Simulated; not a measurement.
# Si63BC64 defect cell: relaxing the atoms and single point, part 2 of 3

The task, for Si63BC64 defect cell: 3 runs in a chain (relaxing the atoms and single point).

DFT PBE, scalar-relativistic, plane waves, PAW, and further levels as typed in the inputs. The steps go on from the part before.

**3. Relaxing the atoms: HSE06**

It takes the final geometry of step 2.

The input, input.yaml:

```yaml
crystal:
  lattice:
    - [12.3160000001, 0.0, 0.0]
    - [-6.1580000001, 10.6659688731, 0.0]
    - [0.0, 0.0, 10.082]
  atoms:
    - { symbol: Si, position: [0.0013847422, 0.0027694843, 0.0039807999] }
    - { symbol: Si, position: [0.0013847422, 0.2486152578, 0.0039807999] }
    - { symbol: Si, position: [0.0001761289, 0.4994609062, -9.12544e-05] }
    - { symbol: Si, position: [0.0001761289, 0.7507152228, -9.12544e-05] }
    - { symbol: Si, position: [0.2497729929, 0.0002270071, 0.0002271385] }
    - { symbol: Si, position: [0.2472305157, 0.2486152578, 0.0039807999] }
    - { symbol: Si, position: [0.2497729929, 0.4995459859, 0.0002271385] }
    - { symbol: Si, position: [0.2499658727, 0.7499829364, -9.42251e-05] }
    - { symbol: Si, position: [0.5000170636, 3.41273e-05, -9.42251e-05] }
    - { symbol: Si, position: [0.4992847772, 0.2498238711, -9.12544e-05] }
    - { symbol: Si, position: [0.4992847772, 0.4994609062, -9.12544e-05] }
    - { symbol: Si, position: [0.5000170636, 0.7499829364, -9.42251e-05] }
    - { symbol: Si, position: [0.7504540141, 0.0002270071, 0.0002271385] }
    - { symbol: Si, position: [0.7505390938, 0.2498238711, -9.12544e-05] }
    - { symbol: Si, position: [0.75, 0.5, -0.0002975186] }
    - { symbol: Si, position: [0.7505390938, 0.7507152228, -9.12544e-05] }
    - { symbol: C, position: [0.0056855845, 0.0113711689, 0.1924921777] }
    - { symbol: C, position: [0.0056855845, 0.2443144155, 0.1924921777] }
    - { symbol: C, position: [0.0002404584, 0.4989298741, 0.1882379341] }
    - { symbol: C, position: [0.0002404584, 0.7513105843, 0.1882379341] }
    - { symbol: C, position: [0.2500093632, -9.3632e-06, 0.1883471927] }
    - { symbol: C, position: [0.2386288311, 0.2443144155, 0.1924921777] }
    - { symbol: C, position: [0.2500093632, 0.5000187263, 0.1883471927] }
    - { symbol: C, position: [0.2500688597, 0.7500344298, 0.1883205302] }
    - { symbol: C, position: [0.4999655702, -6.88597e-05, 0.1883205302] }
    - { symbol: C, position: [0.4986894157, 0.2497595416, 0.1882379341] }
    - { symbol: C, position: [0.4986894157, 0.4989298741, 0.1882379341] }
    - { symbol: C, position: [0.4999655702, 0.7500344298, 0.1883205302] }
    - { symbol: C, position: [0.7499812737, -9.3632e-06, 0.1883471927] }
    - { symbol: C, position: [0.7510701259, 0.2497595416, 0.1882379341] }
    - { symbol: C, position: [0.75, 0.5, 0.188197914] }
    - { symbol: C, position: [0.7510701259, 0.7513105843, 0.1882379341] }
    - { symbol: B, position: [0.0833333333, 0.1666666667, 0.251133325] }
    - { symbol: Si, position: [0.0828962874, 0.4123857908, 0.2496008373] }
    - { symbol: Si, position: [0.0831534719, 0.6665767359, 0.2498036105] }
    - { symbol: Si, position: [0.0828962874, 0.9205104966, 0.2496008373] }
    - { symbol: Si, position: [0.3294895034, 0.1671037126, 0.2496008373] }
    - { symbol: Si, position: [0.3294895034, 0.4123857908, 0.2496008373] }
    - { symbol: Si, position: [0.3330286267, 0.6660572534, 0.2500444643] }
    - { symbol: Si, position: [0.3330286267, 0.9169713733, 0.2500444643] }
    - { symbol: Si, position: [0.5834232641, 0.1668465281, 0.2498036105] }
    - { symbol: Si, position: [0.5827617675, 0.4163808838, 0.2497384015] }
    - { symbol: Si, position: [0.5834232641, 0.6665767359, 0.2498036105] }
    - { symbol: Si, position: [0.5839427466, 0.9169713733, 0.2500444643] }
    - { symbol: Si, position: [0.8376142092, 0.1671037126, 0.2496008373] }
    - { symbol: Si, position: [0.8336191162, 0.4163808838, 0.2497384015] }
    - { symbol: Si, position: [0.8336191162, 0.6672382325, 0.2497384015] }
    - { symbol: Si, position: [0.8376142092, 0.9205104966, 0.2496008373] }
    - { symbol: C, position: [0.0833333333, 0.1666666667, 0.4247630803] }
    - { symbol: C, position: [0.0833747455, 0.4166089802, 0.4369964123] }
    - { symbol: C, position: [0.0833854981, 0.6666927491, 0.4372016886] }
    - { symbol: C, position: [0.0833747455, 0.9167657653, 0.4369964123] }
    - { symbol: C, position: [0.3332342347, 0.1666252545, 0.4369964123] }
    - { symbol: C, position: [0.3332342347, 0.4166089802, 0.4369964123] }
    - { symbol: C, position: [0.3333203103, 0.6666406205, 0.4373515057] }
    - { symbol: C, position: [0.3333203103, 0.9166796897, 0.4373515057] }
    - { symbol: C, position: [0.5833072509, 0.1666145019, 0.4372016886] }
    - { symbol: C, position: [0.5832625049, 0.4166312525, 0.4371661198] }
    - { symbol: C, position: [0.5833072509, 0.6666927491, 0.4372016886] }
    - { symbol: C, position: [0.5833593795, 0.9166796897, 0.4373515057] }
    - { symbol: C, position: [0.8333910198, 0.1666252545, 0.4369964123] }
    - { symbol: C, position: [0.8333687475, 0.4166312525, 0.4371661198] }
    - { symbol: C, position: [0.8333687475, 0.6667374951, 0.4371661198] }
    - { symbol: C, position: [0.8333910198, 0.9167657653, 0.4369964123] }
    - { symbol: Si, position: [0.1650793692, 0.0849206308, 0.4959064704] }
    - { symbol: Si, position: [0.1650793692, 0.3301587384, 0.4959064704] }
    - { symbol: Si, position: [0.1664083384, 0.5826789313, 0.499471668] }
    - { symbol: Si, position: [0.1664083384, 0.8337294071, 0.499471668] }
    - { symbol: Si, position: [0.4162705929, 0.0835916616, 0.499471668] }
    - { symbol: Si, position: [0.4160569503, 0.3330284752, 0.4992694991] }
    - { symbol: Si, position: [0.4162705929, 0.5826789313, 0.499471668] }
    - { symbol: Si, position: [0.4166666667, 0.8333333333, 0.4996970918] }
    - { symbol: Si, position: [0.6673210687, 0.0835916616, 0.499471668] }
    - { symbol: Si, position: [0.666652302, 0.333304604, 0.4995013245] }
    - { symbol: Si, position: [0.666652302, 0.583347698, 0.4995013245] }
    - { symbol: Si, position: [0.6673210687, 0.8337294071, 0.499471668] }
    - { symbol: Si, position: [0.9198412616, 0.0849206308, 0.4959064704] }
    - { symbol: Si, position: [0.9169715248, 0.3330284752, 0.4992694991] }
    - { symbol: Si, position: [0.916695396, 0.583347698, 0.4995013245] }
    - { symbol: Si, position: [0.9169715248, 0.8339430497, 0.4992694991] }
    - { symbol: C, position: [0.1663304672, 0.0836695328, 0.6862670217] }
    - { symbol: C, position: [0.1663304672, 0.3326609343, 0.6862670217] }
    - { symbol: C, position: [0.166521458, 0.5830706837, 0.6883368318] }
    - { symbol: C, position: [0.166521458, 0.8334507742, 0.6883368318] }
    - { symbol: C, position: [0.4165492258, 0.083478542, 0.6883368318] }
    - { symbol: C, position: [0.4166456775, 0.3333228388, 0.6880422635] }
    - { symbol: C, position: [0.4165492258, 0.5830706837, 0.6883368318] }
    - { symbol: C, position: [0.4166666667, 0.8333333333, 0.6882761112] }
    - { symbol: C, position: [0.6669293163, 0.083478542, 0.6883368318] }
    - { symbol: C, position: [0.6666658925, 0.3333317851, 0.6881002087] }
    - { symbol: C, position: [0.6666658925, 0.5833341075, 0.6881002087] }
    - { symbol: C, position: [0.6669293163, 0.8334507742, 0.6883368318] }
    - { symbol: C, position: [0.9173390657, 0.0836695328, 0.6862670217] }
    - { symbol: C, position: [0.9166771612, 0.3333228388, 0.6880422635] }
    - { symbol: C, position: [0.9166682149, 0.5833341075, 0.6881002087] }
    - { symbol: C, position: [0.9166771612, 0.8333543225, 0.6880422635] }
    - { symbol: Si, position: [0.0833333333, 0.1666666667, 0.7495875635] }
    - { symbol: Si, position: [0.0833711986, 0.4157910173, 0.7500752648] }
    - { symbol: Si, position: [0.0833935836, 0.6666967918, 0.7501601589] }
    - { symbol: Si, position: [0.0833711986, 0.9175801813, 0.7500752648] }
    - { symbol: Si, position: [0.3324198187, 0.1666288014, 0.7500752648] }
    - { symbol: Si, position: [0.3324198187, 0.4157910173, 0.7500752648] }
    - { symbol: Si, position: [0.3332225963, 0.6664451927, 0.7501059788] }
    - { symbol: Si, position: [0.3332225963, 0.9167774037, 0.7501059788] }
    - { symbol: Si, position: [0.5833032082, 0.1666064164, 0.7501601589] }
    - { symbol: Si, position: [0.5831047664, 0.4165523832, 0.7499597521] }
    - { symbol: Si, position: [0.5833032082, 0.6666967918, 0.7501601589] }
    - { symbol: Si, position: [0.5835548073, 0.9167774037, 0.7501059788] }
    - { symbol: Si, position: [0.8342089827, 0.1666288014, 0.7500752648] }
    - { symbol: Si, position: [0.8334476168, 0.4165523832, 0.7499597521] }
    - { symbol: Si, position: [0.8334476168, 0.6668952336, 0.7499597521] }
    - { symbol: Si, position: [0.8342089827, 0.9175801813, 0.7500752648] }
    - { symbol: C, position: [0.0833333333, 0.1666666667, 0.9356450114] }
    - { symbol: C, position: [0.0831709877, 0.4158059384, 0.9376799411] }
    - { symbol: C, position: [0.0832073911, 0.6666036955, 0.9374187834] }
    - { symbol: C, position: [0.0831709877, 0.9173650492, 0.9376799411] }
    - { symbol: C, position: [0.3326349508, 0.1668290123, 0.9376799411] }
    - { symbol: C, position: [0.3326349508, 0.4158059384, 0.9376799411] }
    - { symbol: C, position: [0.3332864361, 0.6665728723, 0.937332745] }
    - { symbol: C, position: [0.3332864361, 0.9167135639, 0.937332745] }
    - { symbol: C, position: [0.5833963045, 0.1667926089, 0.9374187834] }
    - { symbol: C, position: [0.5832622804, 0.4166311402, 0.9370735933] }
    - { symbol: C, position: [0.5833963045, 0.6666036955, 0.9374187834] }
    - { symbol: C, position: [0.5834271277, 0.9167135639, 0.937332745] }
    - { symbol: C, position: [0.8341940616, 0.1668290123, 0.9376799411] }
    - { symbol: C, position: [0.8333688598, 0.4166311402, 0.9370735933] }
    - { symbol: C, position: [0.8333688598, 0.6667377196, 0.9370735933] }
    - { symbol: C, position: [0.8341940616, 0.9173650492, 0.9376799411] }
total_charge: -1
scf:
  occupations: { method: fixed }
output:
  forces: true
  stress: false
  eigenvalues: true
  efg: {}
  charged_corrections: { epsilon: 10.0 }
hamiltonian:
  xc: hse06
kpoints:
  mp_grid: { grid: [1, 1, 1] }
basis:
  ecutwfc: 450
relax:
  f_tol: 0.03
  max_steps: 40
```

Started as:

```console
dft run input.yaml --threads 8 --pin off --max-ram 22528MiB --backend cpu --events-out ev --progress --plain --runs-dir out
```

Log (excerpt; [...] marks lines left out):

```text
Warning: RAYON_NUM_THREADS=8 ignored (pool sized by the plan → 8); use --threads N
[...]
Pseudopotentials: kind: paw
Pseudopotential: Si, paw, valence charge 4, recommended cutoff 420 eV (normal), Si.paw
Pseudopotential: C, paw, valence charge 4, recommended cutoff 420 eV (normal), C.paw
Pseudopotential: B, paw, valence charge 3, recommended cutoff 420 eV (normal), B.paw
Functional definition: HSE06
[...]
    - { symbol: C, position: [0.5833903456841484, 0.6666096543158515, 0.9374375908812796] }
    - { symbol: C, position: [0.5834200835683853, 0.9167100417841926, 0.9373598835567621] }
    - { symbol: C, position: [0.8341376406034535, 0.1668014557405798, 0.9376877021646322] }
    - { symbol: C, position: [0.8333713847112947, 0.4166286152887053, 0.9371102925918031] }
    - { symbol: C, position: [0.8333713847112947, 0.6667427694225895, 0.9371102925918031] }
    - { symbol: C, position: [0.8341376406034534, 0.9173361848628737, 0.9376877021646322] }
```

It took 5.9 min on 8 threads of AMD EPYC 7R43 (Zen 3), shared host; peak memory 5.2 GiB.

Step by step:

```
step  E - E(step 1) (eV/cell)  largest force component (eV/Å)
   1                   0.0000                          0.1709
   2                  -0.0021                          0.0677
   3                  -0.0025                          0.0067
```

Step 1 is the start.

(Continued in part 3 of 3.)
